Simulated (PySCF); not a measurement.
# CCSD(T)/STO-3G run of GeSiH5OF (SMILES F[SiH2][O][GeH3])

What is the vertical singlet–triplet gap of GeSiH5OF at CCSD(T)/STO-3G? Input form: a Python script.

The calculation is run with PySCF 2.14.0.

## (1) The molecule

GeSiH5OF has 9 atoms, charge 0, and is taken as a singlet. As SMILES, `F[SiH2][O][GeH3]`. The coordinates come from a PBE0-D4/def2-TZVP relaxation. This is one conformer, not always the lowest.

Bond lengths: F1–Si2 1.599 Å, Si2–O3 1.614 Å, O3–Ge4 1.783 Å, Si2–H5 1.477 Å, Si2–H6 1.483 Å, Ge4–H7 1.537 Å, Ge4–H8 1.534 Å, Ge4–H9 1.532 Å. Some angles: F1–Si2–O3 110.3°, Si2–O3–Ge4 136.3°, F1–Si2–H5 107.6°, F1–Si2–H6 106.1°, O3–Si2–H5 108.6°, O3–Si2–H6 111.3°, O3–Ge4–H7 108.1°, O3–Ge4–H8 107.5°, O3–Ge4–H9 105.5°, H5–Si2–H6 112.9°.

## (2) The energy at CCSD(T)/STO-3G

Input file input.py:

```python
from pyscf import gto, scf, cc

system = gto.M(
    atom='''
F       -1.924500      -0.046400       1.418200
Si      -0.758400       0.956700       0.982800
O        0.515000       0.131600       0.432600
Ge       0.859400      -0.930600      -0.956900
H       -0.347000       1.711300       2.184500
H       -1.335800       1.823800      -0.072900
H       -0.063100      -0.517300      -2.115000
H        0.592600      -2.373300      -0.510600
H        2.335800      -0.698300      -1.293800
''',
    basis='sto-3g',
    verbose=4,
    spin=0,
    max_memory=1860,
)

mf = scf.RHF(system)
mf.conv_tol = 1e-10
mf.kernel()
if not mf.converged:
    mf = mf.newton().run(mf.mo_coeff, mf.mo_occ)

mycc = cc.CCSD(mf, frozen=16)
mycc.kernel()
e_t = mycc.ccsd_t()
energy = mycc.e_tot + e_t
print('E = %.10f Eh' % energy)
```

Launch:

```
OMP_NUM_THREADS=1 python input.py
```

The log of the run:

```text
PySCF version 2.14.0

[INPUT] num. atoms = 9
[INPUT] num. electrons = 68
[INPUT] charge = 0
[INPUT] spin (= nelec alpha-beta = 2S) = 0
[INPUT] symmetry False subgroup None
[INPUT] Mole.unit = angstrom
[INPUT] Symbol           X                Y                Z      unit          X                Y                Z       unit  Magmom
[INPUT]  1 F     -1.924500000000  -0.046400000000   1.418200000000 AA   -3.636777926725  -0.087683292180   2.680009589858 Bohr   0.0
[INPUT]  2 Si    -0.758400000000   0.956700000000   0.982800000000 AA   -1.433168292870   1.807900983371   1.857222835223 Bohr   0.0
[INPUT]  3 O      0.515000000000   0.131600000000   0.432600000000 AA    0.973208954151   0.248687957993   0.817495521487 Bohr   0.0
[INPUT]  4 Ge     0.859400000000  -0.930600000000  -0.956900000000 AA    1.624030631451  -1.758579131520  -1.808278928596 Bohr   0.0
[INPUT]  5 H     -0.347000000000   1.711300000000   2.184500000000 AA   -0.655734965224   3.233888316968   4.128106719112 Bohr   0.0
[INPUT]  6 H     -1.335800000000   1.823800000000  -0.072900000000 AA   -2.524296157194   3.446482505982  -0.137761034481 Bohr   0.0
[INPUT]  7 H     -0.063100000000  -0.517300000000  -2.115000000000 AA   -0.119241718460  -0.977555324238  -3.996770753455 Bohr   0.0
[INPUT]  8 H      0.592600000000  -2.373300000000  -0.510600000000 AA    1.119851701417  -4.484887011430  -0.964894159203 Bohr   0.0
[INPUT]  9 H      2.335800000000  -0.698300000000  -1.293800000000 AA    4.414022281759  -1.319595752784  -2.444927659962 Bohr   0.0

nuclear repulsion = 358.901701322812
number of shells = 24
number of NR pGTOs = 126
number of NR cGTOs = 42
basis = sto-3g
ecp = {}

******** <class 'pyscf.scf.hf.RHF'> ********
method = RHF
initial guess = minao
damping factor = 0
level_shift factor = 0
DIIS = <class 'pyscf.scf.diis.CDIIS'>
diis_start_cycle = 1
diis_space = 8
diis_damp = 0
SCF conv_tol = 1e-10
SCF conv_tol_grad = None
SCF max_cycles = 50
direct_scf = True
direct_scf_tol = 1e-13
Set gradient conv threshold to 1e-05
Initial guess from minao.
init E= -2509.31135242691
  HOMO = -0.477345920989501  LUMO = -0.0797232746817386  gap/eV = 10.81986
cycle= 1 E= -2512.04905166888  delta_E= -2.74  |g|= 0.618  |ddm|= 3.32
  HOMO = -0.161534749188736  LUMO = 0.453489481244457  gap/eV = 16.73566
cycle= 2 E= -2512.19256174033  delta_E= -0.144  |g|= 0.188  |ddm|= 1.22
  HOMO = -0.324732483660316  LUMO = 0.391232106539391  gap/eV = 19.48239
cycle= 3 E= -2512.20455676924  delta_E= -0.012  |g|= 0.0414  |ddm|= 0.316
  HOMO = -0.312659500749708  LUMO = 0.39809222175627  gap/eV = 19.34054
cycle= 4 E= -2512.20542019931  delta_E= -0.000863  |g|= 0.0108  |ddm|= 0.0774
  HOMO = -0.315991275766529  LUMO = 0.396894391694086  gap/eV = 19.39861
cycle= 5 E= -2512.20551199285  delta_E= -9.18e-05  |g|= 0.0016  |ddm|= 0.0336
  HOMO = -0.315610521163568  LUMO = 0.397299528971456  gap/eV = 19.39927
cycle= 6 E= -2512.20551387104  delta_E= -1.88e-06  |g|= 0.000274  |ddm|= 0.00476
  HOMO = -0.315646641872694  LUMO = 0.397246828066112  gap/eV = 19.39882
cycle= 7 E= -2512.20551392691  delta_E= -5.59e-08  |g|= 4.6e-05  |ddm|= 0.000837
  HOMO = -0.315643861978791  LUMO = 0.397245331309302  gap/eV = 19.39870
cycle= 8 E= -2512.20551392904  delta_E= -2.12e-09  |g|= 1.12e-05  |ddm|= 0.000174
  HOMO = -0.315642027644492  LUMO = 0.397246436301712  gap/eV = 19.39868
cycle= 9 E= -2512.20551392917  delta_E= -1.38e-10  |g|= 1.86e-06  |ddm|= 5.04e-05
  HOMO = -0.315641906433143  LUMO = 0.397246523951988  gap/eV = 19.39868
cycle= 10 E= -2512.20551392918  delta_E= -6.82e-12  |g|= 3.46e-07  |ddm|= 7.83e-06
  HOMO = -0.315641922793984  LUMO = 0.397246499627616  gap/eV = 19.39868
Extra cycle  E= -2512.20551392918  delta_E= 1.36e-12  |g|= 1.52e-07  |ddm|= 7.85e-07
converged SCF energy = -2512.20551392918

******** <class 'pyscf.cc.ccsd.CCSD'> ********
CC2 = 0
CCSD nocc = 18, nmo = 26
frozen orbitals 16
max_cycle = 50
direct = 0
conv_tol = 1e-07
conv_tol_normt = 1e-05
diis_space = 6
diis_start_cycle = 0
diis_start_energy_diff = 1e+09
Init t2, MP2 energy = -2512.33222133278  E_corr(MP2) -0.126707403605248
Init E_corr(CCSD) = -0.12670740360526
cycle = 1  E_corr(CCSD) = -0.148605030539039  dE = -0.0218976269  norm(t1,t2) = 0.0633804
cycle = 2  E_corr(CCSD) = -0.159494461048461  dE = -0.0108894305  norm(t1,t2) = 0.0207631
cycle = 3  E_corr(CCSD) = -0.162665805891912  dE = -0.00317134484  norm(t1,t2) = 0.00866106
cycle = 4  E_corr(CCSD) = -0.16415154488218  dE = -0.00148573899  norm(t1,t2) = 0.00301806
cycle = 5  E_corr(CCSD) = -0.164097540297705  dE = 5.40045845e-05  norm(t1,t2) = 0.000847925
cycle = 6  E_corr(CCSD) = -0.164091374266554  dE = 6.16603115e-06  norm(t1,t2) = 0.000285712
cycle = 7  E_corr(CCSD) = -0.164093435154238  dE = -2.06088768e-06  norm(t1,t2) = 8.73821e-05
cycle = 8  E_corr(CCSD) = -0.164092830030662  dE = 6.05123576e-07  norm(t1,t2) = 3.39706e-05
cycle = 9  E_corr(CCSD) = -0.164093718199404  dE = -8.88168743e-07  norm(t1,t2) = 1.6505e-05
cycle = 10  E_corr(CCSD) = -0.164093468848332  dE = 2.49351073e-07  norm(t1,t2) = 4.03841e-06
cycle = 11  E_corr(CCSD) = -0.16409345421296  dE = 1.46353717e-08  norm(t1,t2) = 1.62336e-06
CCSD converged
E(CCSD) = -2512.369607383392  E_corr = -0.1640934542129601
CCSD(T) correction = -0.0052864589865529
E = -2512.3748938424 Eh
```

Run time: 1.4 s. Hardware: 1 thread of AMD EPYC 7R43 (Zen 3), shared host; peak memory 0.11 GiB.

## (3) The triplet, same level

Input file input.py:

```python
from pyscf import gto, scf, cc

mol = gto.Mole()
mol.atom = '''
F     -3.636778    -0.087683     2.680010
Si    -1.433168     1.807901     1.857223
O      0.973209     0.248688     0.817496
Ge     1.624031    -1.758579    -1.808279
H     -0.655735     3.233888     4.128107
H     -2.524296     3.446483    -0.137761
H     -0.119242    -0.977555    -3.996771
H      1.119852    -4.484887    -0.964894
H      4.414022    -1.319596    -2.444928
'''
mol.basis = 'sto-3g'
mol.verbose = 3
mol.unit = 'bohr'
mol.max_memory = 1860
mol.spin = 2
mol.build()

calc0 = scf.UHF(mol)
calc0.conv_tol = 1e-10
calc0.kernel()
if not calc0.converged:
    calc0 = calc0.newton().run(calc0.mo_coeff, calc0.mo_occ)

mycc = cc.CCSD(calc0, frozen=16)
mycc.kernel()
e_t = mycc.ccsd_t()
energy = mycc.e_tot + e_t
print('E = %.10f Eh' % energy)
```

Launch:

```
OMP_NUM_THREADS=1 python input.py
```

The log of the run:

```text
WARN: HOMO -0.079723370084038 >= LUMO -0.477345896686623

WARN: HOMO 0.232931297105932 >= LUMO 0.0461734645142921

WARN: HOMO 0.133239237079966 >= LUMO -0.0395650049122013

converged SCF energy = -2511.94449140818  <S^2> = 2.0040055  2S+1 = 3.0026691
E(UCCSD) = -2512.092309207689  E_corr = -0.1478177995127266
UCCSD(T) correction = -0.00376928220519991
E = -2512.0960784899 Eh
```

Wall time 3.3 s (1 thread of AMD EPYC 7R43 (Zen 3), shared host); peak memory 0.13 GiB.

## (4) What came out

Level: CCSD(T)/STO-3G, 16 core orbitals frozen.

```
                                                           quantity           value
                                              singlet: total energy  -2512.37489 Eh
                      singlet: dipole moment (Hartree–Fock density)          1.33 D
                       singlet: HOMO energy (Hartree–Fock orbitals)        -8.59 eV
                       singlet: LUMO energy (Hartree–Fock orbitals)        10.81 eV
                     singlet: HOMO–LUMO gap (Hartree–Fock orbitals)        19.40 eV
              singlet: correlation energy (16 core orbitals frozen)      -169.4 mEh
                                            singlet: (T) correction       -5.29 mEh
                                             singlet: T1 diagnostic           0.010
                                              triplet: total energy  -2512.09608 Eh
                      triplet: dipole moment (Hartree–Fock density)          1.75 D
triplet: HOMO energy (Hartree–Fock orbitals) (highest over α and β)         0.68 eV
 triplet: LUMO energy (Hartree–Fock orbitals) (lowest over α and β)         5.52 eV
              triplet: correlation energy (16 core orbitals frozen)      -151.6 mEh
                                            triplet: (T) correction       -3.77 mEh
                         triplet: ⟨S²⟩ of the reference determinant           2.004
                                             triplet: T1 diagnostic           0.011
                   vertical energy of the triplet above the singlet        7.587 eV
```

At this shape the triplet lies 7.59 eV (732 kJ/mol) above the singlet. In a minimal basis such a difference can be off by several eV, whatever the method. Mulliken charges (singlet) of the mean-field density run from -0.62 on O3 to +1.03 on Si2; they depend strongly on the basis. The triples (singlet) make up 3.1 % of the correlation energy. Mulliken charges (triplet) of the mean-field density run from -0.33 on F1 to +0.91 on Si2. The triples (triplet) make up 2.5 % of the correlation energy.
